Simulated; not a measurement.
# CO on a two-dimensional sheet of GaP of the honeycomb type: a line through an energy map, part 4 of 4

One line of a two-coordinate grid on CO on a two-dimensional sheet of GaP of the honeycomb type (8 atoms of substrate and one adsorbate in a 2 × 2 cell): height of the CO axis above the plane of Ga1 is varied, at distance C9-O10 = 1.140 Å.

DFT PBE+D3(BJ), scalar-relativistic, plane waves, PAW. Earlier steps stand in the parts before.

**11. What came out**

This closing draws on all 4 parts.

```
height of the CO axis above the plane of Ga1 (Å)  step  energy (eV)  slope (eV per Å)  band gap on the k-mesh (eV)  dipole moment (e·Å)
                                            0.80     3          6.8              −6.4                         0.00                0.254
                                            1.12     4          4.7              −6.8                         0.00                0.280
                                            1.44     –          2.7              −5.0                         0.54                0.276
                                            1.76     5          1.4              −3.2                         1.02                0.263
                                            2.08     6          0.7              −1.7                         1.36                0.249
                                            2.60     7         0.12              −0.5                         1.74                0.233
                                            3.00     8        0.010              −0.1                         1.77                0.229
                                            3.60    10          0.0               0.0                         1.76                0.228
```

Energies count from the lowest point of the line. Rows without a step come from runs not printed here or follow by symmetry. Slopes come from the forces (and the stress, where the cell changes), not from differences of energies.

```
                                                                                                       run       outcome
step 9, run with lower_state_search standard, dr2_threshold 1.0e-05, preconditioner resta (against step 8)  0.0 meV/atom
```

In words: The lowest point computed is at the end of the line, 3.60 Å, but the slope there points inward, so the minimum lies between it and the next point. The highest point computed, at 0.80 Å, lies 6.8 eV above the lowest. The gap on the mesh reads zero on part of the line; semilocal functionals close small gaps early. This is one cut through a surface in two coordinates; it holds the lowest point sampled, which need not be a minimum. The gap on the mesh closes on part of the grid. The runs have no spin polarisation; an open-shell atom or a torn bond's fragment regains its moment more than about 2.3 Å from its partners, so points where that holds lie too high, by up to some tenths of an eV; an intact closed-shell molecule is not affected. The final runs have no spin polarisation, so a magnetic state may lie lower.

Time and hardware: 10 timed runs behind this (inputs of 2 to 10 atoms) took 12 s to 61 min of wall time each (median 79 s), on one thread of AMD EPYC 9R45 (Zen 5) or Arm Neoverse V1. Among them: PBE+D3(BJ) cell relaxation (2 atoms), 12 s; PBE+D3(BJ) single point (7 runs, 10 atoms), 78 to 99 s each. Launch command: `dft run input.yaml --threads 1 --pin off --max-ram 3072MiB --backend cpu --events-out ev --progress --plain --runs-dir out`. The times give a sense of scale, and aren't a controlled comparison. The hosts were shared, so the times are rough. The program was a development build.
